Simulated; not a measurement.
# C2H10OSi: the cost of one run

The runs use an electronic-structure code, Gaussian basis; PBE0-D4, def2-SVP first, then def2-TZVP.

152 further runs of the same task are left out: 152 set aside as unsound or not needed.

## (1) The system as given

The guess: 14 atoms, charge 0, spin multiplicity 1.

Atoms are counted from 1 here; the program's logs count them from 0.

Bond lengths: Si1–H3 1.494 Å, Si1–H4 1.455 Å, Si1–C5 1.893 Å, Si1–O7 1.773 Å, C5–H9 1.086 Å, C5–H10 1.083 Å, C5–H11 1.084 Å, H6–O7 1.125 Å, O7–C8 1.419 Å, C8–H12 1.092 Å, C8–H13 1.091 Å, C8–H14 1.087 Å. Angles: H3–Si1–H4 100.4°, H3–Si1–C5 101.0°, H3–Si1–O7 93.1°, H4–Si1–C5 120.4°, H4–Si1–O7 116.6°, C5–Si1–O7 116.9°, Si1–C5–H9 111.9°, Si1–C5–H10 111.7°, Si1–C5–H11 110.2°, H9–C5–H10 107.7°, H9–C5–H11 107.6°, H10–C5–H11 107.6°, Si1–O7–H6 90.9°, Si1–O7–C8 132.8°, H6–O7–C8 135.9°, O7–C8–H12 109.8°, O7–C8–H13 109.8°, O7–C8–H14 108.3° and more.

As a file:

```mol
C2H10OSi
  3D, bonds by distance, orders not assigned

 14 12  0  0  0  0  0  0  0  0999 V2000
   -0.5653    0.1469   -0.6988 Si  0  0
   -0.5016    1.8779    0.1612 H   0  0
   -0.1402   -1.1905   -1.2105 H   0  0
   -0.7392    0.8652   -1.9519 H   0  0
   -2.0678   -0.3274    0.3499 C   0  0
    0.6257    1.4373    0.4788 H   0  0
    0.9621    0.4118    0.1614 O   0  0
    2.1656   -0.3362    0.2429 C   0  0
   -1.7767   -0.7364    1.3129 H   0  0
   -2.7119    0.5233    0.5353 H   0  0
   -2.6578   -1.0800   -0.1608 H   0  0
    2.9679    0.1951   -0.2729 H   0  0
    2.4361   -0.4884    1.2892 H   0  0
    2.0033   -1.2986   -0.2365 H   0  0
  1  3  8  0
  1  4  8  0
  1  5  8  0
  1  7  8  0
  5  9  8  0
  5 10  8  0
  5 11  8  0
  6  7  8  0
  7  8  8  0
  8 12  8  0
  8 13  8  0
  8 14  8  0
M  END
```

Distances that are to change: Si1–O7 1.77 Å, H2–H6 1.25 Å, Si1–H2 1.93 Å, H6–O7 1.12 Å.

## (2) Relaxing the guess with the reacting distances held

hold/in.yaml reads:

```yaml
crystal:
  periodic: [false, false, false]
  atoms:
    - {symbol: Si, position_ang: [-0.565300, 0.146900, -0.698800]}
    - {symbol: H, position_ang: [-0.501600, 1.877900, 0.161200]}
    - {symbol: H, position_ang: [-0.140200, -1.190500, -1.210500]}
    - {symbol: H, position_ang: [-0.739200, 0.865200, -1.951900]}
    - {symbol: C, position_ang: [-2.067800, -0.327400, 0.349900]}
    - {symbol: H, position_ang: [0.625700, 1.437300, 0.478800]}
    - {symbol: O, position_ang: [0.962100, 0.411800, 0.161400]}
    - {symbol: C, position_ang: [2.165600, -0.336200, 0.242900]}
    - {symbol: H, position_ang: [-1.776700, -0.736400, 1.312900]}
    - {symbol: H, position_ang: [-2.711900, 0.523300, 0.535300]}
    - {symbol: H, position_ang: [-2.657800, -1.080000, -0.160800]}
    - {symbol: H, position_ang: [2.967900, 0.195100, -0.272900]}
    - {symbol: H, position_ang: [2.436100, -0.488400, 1.289200]}
    - {symbol: H, position_ang: [2.003300, -1.298600, -0.236500]}
basis:
  gaussian: {orbitals: def2-SVP}
hamiltonian: {xc: pbe0, dispersion: d4}
relax: {f_tol: 0.04, max_steps: 150, escape_saddle: false, constraints: [{distance: [0, 6]}, {distance: [1, 5]}, {distance: [0, 1]}, {distance: [5, 6]}]}
```

Started as:

```bash
> dft run in.yaml --threads 8 --pin off --events-out ev --progress --plain --max-ram 19148MiB
```

**Question.** How long does this run take on 8 threads of AMD EPYC 9R45, shared host?

About 6 s.
